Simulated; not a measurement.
# KTe7: one candidate of a structure search, part 2 of 3

Where does this trial cell of KTe7 go when cell and atoms are let free?

DFT PBE, scalar-relativistic, plane waves, PAW. The steps go on from the part before.

## 4. Final relaxation

The end of the coarse run is made exact in the group found at a tolerance of 0.06 Å and reduced to its primitive cell.

File input.yaml:

```yaml
crystal:
  lattice:
    - [9.1677616491, 0.0, 0.0]
    - [-4.5838808246, 7.939514484, 0.0]
    - [0.0, 0.0, 3.9326124476]
  atoms:
    - { symbol: K, position: [0.0, 0.0, 0.5] }
    - { symbol: Te, position: [0.9884310952, 0.4942155476, 0.5] }
    - { symbol: Te, position: [0.5057844524, 0.4942155476, 0.5] }
    - { symbol: Te, position: [0.5057844524, 0.0115689048, 0.5] }
    - { symbol: Te, position: [0.1957224371, 0.3914448741, 0.0] }
    - { symbol: Te, position: [0.1957224371, 0.8042775629, 0.0] }
    - { symbol: Te, position: [0.6085551259, 0.8042775629, 0.0] }
    - { symbol: Te, position: [0.6666666667, 0.3333333333, 0.0] }
basis:
  ecutwfc: 420
kpoints:
  mp_grid: { grid: [6, 6, 10] }
hamiltonian:
  xc: pbe
scf:
  occupations: { method: gaussian, width: 0.1 }
output:
  forces: true
  stress: true
  eigenvalues: true
relax:
  adjacent_minimum: "off"
  f_tol: 0.01
  max_steps: 80
  cell: { stress_tol: 0.05 }
```

Command:

```bash
$ dft run input.yaml --threads 1 --pin off --max-ram 2560MiB --backend cpu --events-out ev --progress --plain --runs-dir out
```

Log:

```text
Warning: RAYON_NUM_THREADS=1 ignored (pool sized by the plan → 1); use --threads N
Engine: dft, x86_64-unknown-linux-gnu
Pseudopotentials: kind: paw
Pseudopotential: K, paw, valence charge 9, recommended cutoff 420 eV (normal), K.paw
Pseudopotential: Te, paw, valence charge 16, recommended cutoff 420 eV (normal), Te.paw
Functional definition: PBE
  parameter kappa = 0.804
  parameter beta = 0.06672455060314922
  exchange = pbe_x(kappa = kappa, mu = beta*pi^2/3)
  correlation = pbe_c(beta = beta)
Crystal: 8 atoms, lattice volume = 286.245 Å³
Basis set: ecut = 420 eV, 5629 PW (Γ), exchange–correlation on 128×128×54 points (8 copies of the dense FFT grid, shifted against one another)
Bands: 73, of which v1, the nominal top of the filled ones, is band 61 counted from 1 (60 counted from 0)
Symmetry: 12 space group operations
Space group: P-6m2 (ITA 187), of the structure as read, at distance tolerance 6.6e-5 Å
k-points: 42 of 360 (time reversal used)
Non-local potential: K, projectors of the file, l = 0: 3, l = 1: 2, l = 2: 2
Non-local potential: Te, projectors of the file, l = 0: 2, l = 1: 2, l = 2: 2, l = 3: 2
PAW form: soft (Blöchl's): semilocal exchange-correlation on the pseudo side does not see the compensation charge
PAW one-centre angular grid: K, 110 points (default); XC on 64 Gauss nodes
PAW one-centre angular grid: Te, 590 points (default); XC on 64 Gauss nodes
Initial density: superposition of atomic densities (neutral atoms: chi_scale 0, normalization atom), corrected by the library's trained network
Initial wavefunctions: pseudopotential atomic-orbital guess
Functional: x = pbe(κ = 0.804, μ = 0.2195149727645171), c = pbe(β = 0.06672455060314922)
SCF iter   1: F=—  HF=-50397.559463 eV  |F-HF|=—  |Δ(HF+E_count)|=         —  Δρ=2.00e-3  dr2=2.21e-2  ethr=1.77e-3  ⟨swp⟩=9.1  Hψ=12847  notcnv=0  defer=30
preconditioner: auto → LDOS  [metal: Δε(μ)=0.031 eV  Ē_g=9.320 eV  σ=0.100 eV  W_gap=0.17  n_scr=68 (ndim 8)  ℏωp=15.4 eV  f_vac=0.100  D(μ)=3.17/eV (n_scr^D=12)  β→1.0]
SCF iter   2: F=—  HF=-50397.561223 eV  |F-HF|=—  |Δ(HF+E_count)|=   1.76e-3  Δρ=1.55e-3  dr2=1.82e-2  ethr=1.83e-5  ⟨swp⟩=2.6  Hψ=6361  notcnv=0  defer=175
SCF iter   3: F=—  HF=-50397.556644 eV  |F-HF|=—  |Δ(HF+E_count)|=   4.58e-3  Δρ=3.72e-4  dr2=7.51e-4  ethr=1.50e-5  ⟨swp⟩=2.0  Hψ=5370  notcnv=0  defer=175
SCF iter   4: F=—  HF=-50397.556685 eV  |F-HF|=—  |Δ(HF+E_count)|=   4.03e-5  Δρ=9.67e-5  dr2=3.17e-5  ethr=6.21e-7  ⟨swp⟩=2.0  Hψ=5371  notcnv=0  defer=175
SCF iter   5: F=—  HF=-50397.556786 eV  |F-HF|=—  |Δ(HF+E_count)|=   1.02e-4  Δρ=2.67e-5  dr2=1.64e-6  ethr=2.62e-8  ⟨swp⟩=2.0  Hψ=4549  notcnv=0  defer=175
SCF iter   6: F=—  HF=-50397.556788 eV  |F-HF|=—  |Δ(HF+E_count)|=   1.72e-6  Δρ=9.67e-6  dr2=3.06e-7  ethr=1.36e-9  ⟨swp⟩=2.0  Hψ=5377  notcnv=0  defer=175
SCF iter   7: F=-50397.556788 eV  HF=-50397.556788 eV  |F-HF|=1.28e-8  |Δ(HF+E_count)|=   1.73e-7  Δρ=2.19e-6  dr2=1.11e-8  ethr=8.26e-11  ⟨swp⟩=12.1  Hψ=14376  notcnv=0
SCF 1 converged in 7 iterations: F = -50397.556788 eV  dr2 = 1.11e-8
relax step   1: F+E_penalty+E_count = -50397.55678813 eV  Δ(F+E_penalty+E_count) = +0.000e0 eV  max|allowed force component| = 2.256e-1 eV/Å  Δτ_max = 0.0000 Å  P = +0.064 GPa  Ω = 286.245 Å³  (7 SCF iters, dr2 threshold 1.00e-7 eV, accepted)
Crystal: 8 atoms, lattice volume = 286.078 Å³
Basis set: ecut = 420 eV, 5581 PW (Γ), exchange–correlation on 128×128×54 points (8 copies of the dense FFT grid, shifted against one another)
Initial density: handed on by an earlier stage of this run
Initial wavefunctions: those handed on with the density
iter 1 solved again at ethr=5.29e-5 eV; its pass at ethr=3.10e-3 eV (dr2=6.40e-2 eV) is discarded
SCF iter   1: F=—  HF=-50397.641505 eV  |F-HF|=—  |Δ(HF+E_count)|=         —  Δρ=2.34e-3  dr2=6.51e-2  ethr=5.29e-5  ⟨swp⟩=2.4  Hψ=14994  notcnv=0
preconditioner: auto → LDOS  [metal: Δε(μ)=0.028 eV  Ē_g=9.315 eV  σ=0.100 eV  W_gap=0.16  n_scr=68 (ndim 8)  ℏωp=15.4 eV  f_vac=0.093  D(μ)=3.65/eV (n_scr^D=12)  β→1.0]
SCF iter   2: F=—  HF=-50397.635835 eV  |F-HF|=—  |Δ(HF+E_count)|=   5.67e-3  Δρ=1.57e-3  dr2=2.79e-2  ethr=5.29e-5  ⟨swp⟩=2.3  Hψ=4494  notcnv=0
SCF iter   3: F=—  HF=-50397.631670 eV  |F-HF|=—  |Δ(HF+E_count)|=   4.17e-3  Δρ=3.95e-4  dr2=8.78e-4  ethr=2.31e-5  ⟨swp⟩=3.0  Hψ=5710  notcnv=0
SCF iter   4: F=—  HF=-50397.631476 eV  |F-HF|=—  |Δ(HF+E_count)|=   1.94e-4  Δρ=7.81e-5  dr2=1.43e-5  ethr=7.26e-7  ⟨swp⟩=2.0  Hψ=5607  notcnv=0
SCF iter   5: F=—  HF=-50397.631582 eV  |F-HF|=—  |Δ(HF+E_count)|=   1.06e-4  Δρ=2.18e-5  dr2=1.73e-6  ethr=1.18e-8  ⟨swp⟩=2.0  Hψ=5636  notcnv=0
SCF iter   6: F=-50397.631582 eV  HF=-50397.631582 eV  |F-HF|=1.88e-7  |Δ(HF+E_count)|=   4.93e-7  Δρ=6.58e-6  dr2=2.67e-7  ethr=6.61e-10  ⟨swp⟩=8.3  Hψ=13140  notcnv=0
SCF 2 converged in 6 iterations: F = -50397.631582 eV  dr2 = 2.67e-7
relax step   2: F+E_penalty+E_count = -50397.63158191 eV  Δ(F+E_penalty+E_count) = -7.479e-2 eV  max|allowed force component| = 8.593e-2 eV/Å  Δτ_max = 0.0739 Å  P = -0.123 GPa  Ω = 286.078 Å³  energy of the carried Pulay correction = +2.119e-5 eV  (6 SCF iters, dr2 threshold 8.00e-7 eV, accepted)
Crystal: 8 atoms, lattice volume = 283.509 Å³
Basis set: ecut = 420 eV, 5539 PW (Γ), exchange–correlation on 128×128×54 points (8 copies of the dense FFT grid, shifted against one another)
iter 1 solved again at ethr=1.73e-5 eV; its pass at ethr=3.10e-3 eV (dr2=2.10e-2 eV) is discarded
SCF iter   1: F=—  HF=-50397.651476 eV  |F-HF|=—  |Δ(HF+E_count)|=         —  Δρ=1.10e-3  dr2=2.09e-2  ethr=1.73e-5  ⟨swp⟩=1.6  Hψ=16110  notcnv=0
preconditioner: auto → LDOS  [metal: Δε(μ)=0.069 eV  Ē_g=9.327 eV  σ=0.100 eV  W_gap=0.35  n_scr=68 (ndim 8)  ℏωp=15.4 eV  f_vac=0.085  D(μ)=3.99/eV (n_scr^D=14)  β→1.0]
SCF iter   2: F=—  HF=-50397.648958 eV  |F-HF|=—  |Δ(HF+E_count)|=   2.52e-3  Δρ=6.78e-4  dr2=4.93e-3  ethr=1.73e-5  ⟨swp⟩=2.0  Hψ=3571  notcnv=0
SCF iter   3: F=—  HF=-50397.648182 eV  |F-HF|=—  |Δ(HF+E_count)|=   7.75e-4  Δρ=1.99e-4  dr2=2.33e-4  ethr=4.07e-6  ⟨swp⟩=2.0  Hψ=5605  notcnv=0
SCF iter   4: F=—  HF=-50397.648230 eV  |F-HF|=—  |Δ(HF+E_count)|=   4.71e-5  Δρ=3.01e-5  dr2=3.76e-6  ethr=1.92e-7  ⟨swp⟩=2.0  Hψ=5597  notcnv=0
SCF iter   5: F=-50397.648230 eV  HF=-50397.648230 eV  |F-HF|=1.93e-8  |Δ(HF+E_count)|=   5.47e-7  Δρ=9.68e-6  dr2=3.47e-7  ethr=3.81e-10  ⟨swp⟩=9.2  Hψ=13959  notcnv=0
SCF 3 converged in 5 iterations: F = -50397.648230 eV  dr2 = 3.47e-7
relax step   3: F+E_penalty+E_count = -50397.64823008 eV  Δ(F+E_penalty+E_count) = -1.665e-2 eV  max|allowed force component| = 3.333e-2 eV/Å  Δτ_max = 0.0190 Å  P = -0.085 GPa  Ω = 283.509 Å³  energy of the carried Pulay correction = +3.494e-4 eV  (5 SCF iters, dr2 threshold 4.62e-7 eV, accepted)
Crystal: 8 atoms, lattice volume = 281.518 Å³
iter 1 solved again at ethr=5.18e-6 eV; its pass at ethr=3.10e-3 eV (dr2=6.27e-3 eV) is discarded
SCF iter   1: F=—  HF=-50397.650718 eV  |F-HF|=—  |Δ(HF+E_count)|=         —  Δρ=6.68e-4  dr2=6.12e-3  ethr=5.18e-6  ⟨swp⟩=2.0  Hψ=13789  notcnv=0
preconditioner: auto → LDOS  [metal: Δε(μ)=0.074 eV  Ē_g=9.341 eV  σ=0.100 eV  W_gap=0.37  n_scr=68 (ndim 8)  ℏωp=15.5 eV  f_vac=0.081  D(μ)=4.01/eV (n_scr^D=14)  β→1.0]
SCF iter   2: F=—  HF=-50397.649926 eV  |F-HF|=—  |Δ(HF+E_count)|=   7.93e-4  Δρ=4.01e-4  dr2=1.37e-3  ethr=5.06e-6  ⟨swp⟩=2.9  Hψ=5599  notcnv=0
SCF iter   3: F=—  HF=-50397.649699 eV  |F-HF|=—  |Δ(HF+E_count)|=   2.27e-4  Δρ=1.27e-4  dr2=1.12e-4  ethr=1.13e-6  ⟨swp⟩=2.0  Hψ=5608  notcnv=0
SCF iter   4: F=—  HF=-50397.649672 eV  |F-HF|=—  |Δ(HF+E_count)|=   2.71e-5  Δρ=1.60e-5  dr2=1.39e-6  ethr=9.28e-8  ⟨swp⟩=2.0  Hψ=5609  notcnv=0
SCF iter   5: F=—  HF=-50397.649771 eV  |F-HF|=—  |Δ(HF+E_count)|=   9.87e-5  Δρ=4.69e-6  dr2=7.43e-8  ethr=1.15e-9  ⟨swp⟩=2.0  Hψ=4167  notcnv=0
SCF iter   6: F=-50397.649771 eV  HF=-50397.649771 eV  |F-HF|=3.20e-9  |Δ(HF+E_count)|=   3.87e-8  Δρ=1.89e-6  dr2=1.06e-8  ethr=5.74e-11  ⟨swp⟩=7.6  Hψ=12587  notcnv=0
SCF 4 converged in 6 iterations: F = -50397.649771 eV  dr2 = 1.06e-8
relax step   4: F+E_penalty+E_count = -50397.64977083 eV  Δ(F+E_penalty+E_count) = -1.541e-3 eV  max|allowed force component| = 1.847e-2 eV/Å  Δτ_max = 0.0191 Å  P = +0.031 GPa  Ω = 281.518 Å³  energy of the carried Pulay correction = +6.071e-4 eV  (6 SCF iters, dr2 threshold 6.95e-8 eV, accepted)
Crystal: 8 atoms, lattice volume = 281.926 Å³
iter 1 solved again at ethr=1.30e-7 eV; its pass at ethr=3.10e-3 eV (dr2=1.57e-4 eV) is discarded
SCF iter   1: F=—  HF=-50397.649840 eV  |F-HF|=—  |Δ(HF+E_count)|=         —  Δρ=1.46e-4  dr2=1.54e-4  ethr=1.30e-7  ⟨swp⟩=2.3  Hψ=13334  notcnv=0
preconditioner: auto → LDOS  [metal: Δε(μ)=0.076 eV  Ē_g=9.336 eV  σ=0.100 eV  W_gap=0.38  n_scr=68 (ndim 8)  ℏωp=15.5 eV  f_vac=0.081  D(μ)=3.96/eV (n_scr^D=14)  β→1.0]
SCF iter   2: F=—  HF=-50397.649819 eV  |F-HF|=—  |Δ(HF+E_count)|=   2.03e-5  Δρ=8.14e-5  dr2=3.40e-5  ethr=1.27e-7  ⟨swp⟩=2.0  Hψ=4768  notcnv=0
SCF iter   3: F=—  HF=-50397.649819 eV  |F-HF|=—  |Δ(HF+E_count)|=   6.10e-7  Δρ=2.71e-5  dr2=4.84e-6  ethr=2.81e-8  ⟨swp⟩=2.0  Hψ=4812  notcnv=0
SCF iter   4: F=—  HF=-50397.649901 eV  |F-HF|=—  |Δ(HF+E_count)|=   8.22e-5  Δρ=3.56e-6  dr2=5.48e-8  ethr=4.00e-9  ⟨swp⟩=2.0  Hψ=5483  notcnv=0
SCF iter   5: F=-50397.649901 eV  HF=-50397.649901 eV  |F-HF|=1.20e-9  |Δ(HF+E_count)|=   5.41e-9  Δρ=8.82e-7  dr2=2.29e-9  ethr=1.76e-11  ⟨swp⟩=7.1  Hψ=12455  notcnv=0
SCF 5 converged in 5 iterations: F = -50397.649901 eV  dr2 = 2.29e-9
relax step   5: F+E_penalty+E_count = -50397.64990104 eV  Δ(F+E_penalty+E_count) = -1.302e-4 eV  max|allowed force component| = 6.581e-4 eV/Å  Δτ_max = 0.0053 Å  P = +0.001 GPa  Ω = 281.926 Å³  energy of the carried Pulay correction = +5.540e-4 eV  (5 SCF iters, dr2 threshold 2.13e-8 eV, accepted)
Basis set: ecut = 420 eV, 5539 PW (Γ), exchange–correlation on 120×120×60 points (8 copies of the dense FFT grid, shifted against one another)
Initial wavefunctions: pseudopotential atomic-orbital guess (no wavefunctions were taken with the density)
iter 1 solved again at ethr=2.30e-7 eV; its pass at ethr=3.10e-3 eV (dr2=2.78e-4 eV) is discarded
SCF iter   1: F=—  HF=-50397.647700 eV  |F-HF|=—  |Δ(HF+E_count)|=         —  Δρ=1.76e-4  dr2=2.23e-6  ethr=2.30e-7  ⟨swp⟩=4.0  Hψ=20492  notcnv=0
preconditioner: auto → LDOS  [metal: Δε(μ)=0.076 eV  Ē_g=9.337 eV  σ=0.100 eV  W_gap=0.38  n_scr=68 (ndim 8)  ℏωp=15.5 eV  f_vac=0.080  D(μ)=3.97/eV (n_scr^D=14)  β→1.0]
SCF iter   2: F=—  HF=-50397.649422 eV  |F-HF|=—  |Δ(HF+E_count)|=   1.72e-3  Δρ=4.48e-6  dr2=1.47e-7  ethr=1.84e-9  ⟨swp⟩=2.9  Hψ=6079  notcnv=0
SCF iter   3: F=—  HF=-50397.649422 eV  |F-HF|=—  |Δ(HF+E_count)|=   1.30e-8  Δρ=1.94e-6  dr2=1.59e-8  ethr=1.21e-10  ⟨swp⟩=2.0  Hψ=5615  notcnv=0
SCF iter   4: F=—  HF=-50397.649422 eV  |F-HF|=—  |Δ(HF+E_count)|=   3.20e-9  Δρ=6.24e-7  dr2=1.85e-9  ethr=1.32e-11  ⟨swp⟩=2.0  Hψ=5591  notcnv=0
SCF iter   5: F=—  HF=-50397.649422 eV  |F-HF|=—  |Δ(HF+E_count)|=    0.00e0  Δρ=2.86e-7  dr2=2.86e-10  ethr=1.53e-12  ⟨swp⟩=2.0  Hψ=4782  notcnv=0
SCF iter   6: F=-50397.649422 eV  HF=-50397.649422 eV  |F-HF|=7.28e-12  |Δ(HF+E_count)|=  6.55e-11  Δρ=6.51e-8  dr2=1.87e-11  ethr=1.00e-12  ⟨swp⟩=7.1  Hψ=11419  notcnv=0
SCF 6 converged in 6 iterations: F = -50397.649422 eV  dr2 = 1.87e-11
relax step   6: F+E_penalty+E_count = -50397.64942205 eV  Δ(F+E_penalty+E_count) = +4.790e-4 eV  max|allowed force component| = 6.366e-4 eV/Å  Δτ_max = 0.0000 Å  P = -0.001 GPa  Ω = 281.926 Å³  stress off target by 7.12e-4 GPa  SCF on the basis re-selected at this cell (its energy is not comparable with the rows above)  (6 SCF iters)
basis re-selected at this cell: Δ(F+E_penalty+E_count) = +4.790e-4 eV, ΔP = -0.002 GPa vs the last step (what re-selecting the basis moved, of the pressure what is left beyond the Pulay correction that the steps carried, after the strain that the cell walked since its last selection, with what the two solves' SCF thresholds leave and, on support functions, any second-order correction that the steps lacked; it is no measure of the basis error at this ecutwfc). The dense FFT grid was sized anew with the basis: this SCF ran on 60×60×30 points, the steps before it on 64×64×27, so part of this shift can come from that change (see relax.cell in the input reference). This SCF's stress stands 7.12e-4 GPa from its target on what of the cell is left free (relax.cell.stress_tol is 5.00e-2 GPa) and its largest allowed force component is 6.37e-4 eV/Å (relax.f_tol is 1.00e-2 eV/Å): within both
SCF converged after 6 iterations
Free energy (F): -50397.649422 eV
Harris-Foulkes:  -50397.649422 eV  (|F-HF|=7.28e-12)
Internal energy: -50397.629573 eV  (E = F + TS)
E sigma→0 (E₀):  -50397.639498 eV
Entropy (-TS):   -0.019849 eV (-2.481 meV/atom)
Fermi energy:    7.800643 eV
--- Per-component energies (eV) ---
  E_band       = -2030.248726
  E_kinetic    = 1513.011827
  E_local      = -10635.946618  (includes V_loc(G=0)·N_el)
  E_nonlocal   = -2160.743340
  E_hartree    = 6414.188542
  E_xc         = -1002.660998
  E_vxc        = -890.142514  (∫ρ·V_xc dr)
  E_paw        = -33415.663052  (= ΣΔE_a)
  E_vpaw       = -2684.804228  (= ΣTr[D̂ρ^β])
  E_aug_tail   = -0.001287  (compensation charges beyond the density's cutoff)
  E_ewald      = -11109.814646
  E_smearing   = -0.019849  (= −TS)
  E_closure    = -0.000000  (closes the sum)
  Σ components = -50397.649422   (vs F -50397.649422, Δ=0.00e0)
--- Forces (eV/Å), atoms counted from 1 ---
  atom   1  K     -0.00000000    -0.00000000     0.00000000
  atom   2  Te     0.00013882     0.00008015    -0.00000000
  atom   3  Te    -0.00013882     0.00008015     0.00000000
  atom   4  Te     0.00000000    -0.00016030     0.00000000
  atom   5  Te     0.00000000    -0.00063660    -0.00000000
  atom   6  Te    -0.00055131     0.00031830     0.00000000
  atom   7  Te     0.00055131     0.00031830     0.00000000
  atom   8  Te    -0.00000000    -0.00000000     0.00000000
  max |Σ_I F_I| component: 3.65e-18 eV/Å
--- Stress (GPa, compression-positive) ---
       -0.000449      -0.000000       0.000000
       -0.000000      -0.000449      -0.000000
        0.000000      -0.000000      -0.000712
  P = ⅓ Tr σ = -0.0005 GPa (-0.005 kbar)
--- Band table (eV; the first three rows and the last of 42) ---
  k-point 0: bands = ["-29.6933", "-29.6924", "-29.6924", "-29.6872", "-29.6872", "-29.6857", "-29.6638", "-29.6625", "-29.6625", "-29.6591", "-29.6591", "-29.6582", "-29.6533", "-29.6532", "-29.6532", "-29.3706", "-29.3547", "-29.3547", "-29.3284", "-29.3284", "-29.0857", "-29.0853", "-29.0853", "-29.0790", "-29.0790", "-29.0777", "-28.9245", "-28.9237", "-28.9237", "-28.9220", "-28.9220", "-28.9186", "-28.8694", "-28.8667", "-28.8667", "-22.6920", "-6.2348", "-6.2348", "-6.1272", "-5.4510", "-4.2949", "-4.2949", "-3.5490", "-2.5163", "-2.5163", "-0.9335", "3.8947", "3.9866", "4.1462", "4.1462", "4.6021", "4.8470", "4.8470", "5.8664", "5.8664", "6.6906", "6.6906", "6.7730", "7.3108", "7.8815", "7.8815", "8.0642", "8.0642", "9.2762", "9.2762", "10.0724", "10.2362", "10.6584", "11.0289", "11.0609", "11.0609", "12.2120", "14.0267"]
  k-point 1: bands = ["-29.6930", "-29.6921", "-29.6921", "-29.6872", "-29.6872", "-29.6857", "-29.6637", "-29.6626", "-29.6626", "-29.6591", "-29.6591", "-29.6582", "-29.6533", "-29.6532", "-29.6532", "-29.3703", "-29.3548", "-29.3548", "-29.3283", "-29.3283", "-29.0855", "-29.0851", "-29.0851", "-29.0792", "-29.0792", "-29.0779", "-28.9246", "-28.9238", "-28.9238", "-28.9220", "-28.9220", "-28.9186", "-28.8693", "-28.8666", "-28.8666", "-22.6911", "-6.2310", "-6.2310", "-6.1441", "-5.3715", "-4.2326", "-4.2326", "-3.4985", "-2.5013", "-2.5013", "-1.0901", "3.8300", "4.0762", "4.1843", "4.1843", "4.3883", "4.3883", "4.6337", "5.8564", "6.0791", "6.0791", "6.5936", "6.5936", "7.0691", "7.0691", "8.2524", "8.9447", "8.9447", "9.2472", "9.2472", "9.7501", "9.7991", "10.9266", "11.2911", "11.3728", "11.3728", "12.3209", "13.8559"]
  k-point 2: bands = ["-29.6923", "-29.6915", "-29.6915", "-29.6870", "-29.6870", "-29.6859", "-29.6635", "-29.6627", "-29.6627", "-29.6591", "-29.6591", "-29.6584", "-29.6532", "-29.6532", "-29.6531", "-29.3697", "-29.3551", "-29.3551", "-29.3282", "-29.3282", "-29.0850", "-29.0846", "-29.0846", "-29.0796", "-29.0796", "-29.0783", "-28.9248", "-28.9239", "-28.9239", "-28.9219", "-28.9219", "-28.9186", "-28.8691", "-28.8663", "-28.8663", "-22.6889", "-6.2212", "-6.2212", "-6.1869", "-5.1370", "-4.0517", "-4.0517", "-3.3582", "-2.4752", "-2.4752", "-1.5310", "3.5316", "3.5316", "3.6681", "4.3430", "4.4068", "4.4587", "4.4587", "5.3408", "5.4138", "5.4138", "6.7429", "6.7429", "7.0392", "7.0392", "8.6812", "8.6812", "8.7134", "8.9668", "9.2270", "9.8342", "9.8342", "11.3115", "12.1026", "12.1026", "12.2220", "12.5113", "13.6824"]
  k-point 41: bands = ["-29.6902", "-29.6901", "-29.6899", "-29.6867", "-29.6866", "-29.6864", "-29.6631", "-29.6631", "-29.6628", "-29.6595", "-29.6592", "-29.6587", "-29.6531", "-29.6531", "-29.6527", "-29.3680", "-29.3560", "-29.3560", "-29.3280", "-29.3280", "-29.0838", "-29.0831", "-29.0831", "-29.0808", "-29.0808", "-29.0796", "-28.9255", "-28.9244", "-28.9244", "-28.9217", "-28.9217", "-28.9186", "-28.8685", "-28.8657", "-28.8656", "-22.6832", "-6.2913", "-6.1971", "-6.1968", "-3.5176", "-3.5016", "-3.2843", "-3.2705", "-3.2073", "-2.7123", "-2.6501", "2.6849", "2.8032", "3.2692", "3.3129", "3.7987", "3.8954", "3.9383", "5.1425", "5.5114", "5.7349", "5.7623", "6.1802", "6.9425", "6.9496", "7.9006", "8.4644", "8.6187", "8.9123", "9.3416", "9.5230", "10.3923", "11.7763", "12.5751", "12.8381", "13.0325", "13.1208", "13.1918"]
--- Relaxed structure (5 steps of the walk, 5 accepted, 1 SCFs on fresh bases) ---
  F+E_penalty+E_count = -50397.64942205 eV   max|allowed force component| = 6.366e-4 eV/Å   (the final SCF, on the basis selected at the relaxed cell)
  cell:  # Å, volume = 281.9262 Å³
    - [8.929971915866265, 2.8119034796107835e-11, 0.0]
    - [-4.464985957957484, 7.733582534207722, 0.0]
    - [0.0, 0.0, 4.082296753885774]
  atoms:
    - { symbol: K, position: [2.4263768301700542e-17, -6.426414742021614e-18, 0.49999999999999994] }
    - { symbol: Te, position: [0.9954797783174145, 0.4977398891587072, 0.49999999999999994] }
    - { symbol: Te, position: [0.5022601108412927, 0.49773988915870726, 0.49999999999999994] }
    - { symbol: Te, position: [0.5022601108412927, 0.0045202216825854, 0.49999999999999994] }
    - { symbol: Te, position: [0.19039350737511193, 0.3807870147502237, 0.0] }
    - { symbol: Te, position: [0.1903935073751119, 0.8096064926248878, 0.0] }
    - { symbol: Te, position: [0.6192129852497761, 0.8096064926248878, 0.0] }
    - { symbol: Te, position: [0.6666666666666667, 0.33333333333333326, 0.0] }
```

Run time: 6.5 min. Hardware: 1 thread of AMD EPYC 7B13 (Zen 3), shared host; peak memory 0.9 GiB.

Step by step:

```csv
step,energy from step 1 (eV/cell),largest force component (eV/Å),pressure (GPa),volume (Å³)
1,0.0000,0.2256,0.06,286.25
2,-0.0748,0.0859,-0.12,286.08
3,-0.0914,0.0333,-0.09,283.51
4,-0.0930,0.0185,0.03,281.52
5,-0.0931,0.0007,0.00,281.93
6,-0.0926,0.0006,0.00,281.93
```

Step 1 is the start. Step 6 repeats the geometry before it on a plane-wave basis chosen anew for that cell, so its energy need not be comparable with the rows above.

|  | before | after | change |
| --- | --- | --- | --- |
| a (Å) | 9.168 | 8.930 | -2.6 % |
| b (Å) | 9.168 | 8.930 | -2.6 % |
| c (Å) | 3.933 | 4.082 | +3.8 % |
| volume (Å³/atom) | 35.78 | 35.24 | -1.5 % |
| shortest distance (Å) | 3.187 | 3.179 | -0.3 % |
| space group (0.01 Å) | P-6m2 | P-6m2 | same |

Forces and stress were held to the start's 12 operations: a distortion of lower symmetry was not tested.

(Part 2 of 3 ends here.)
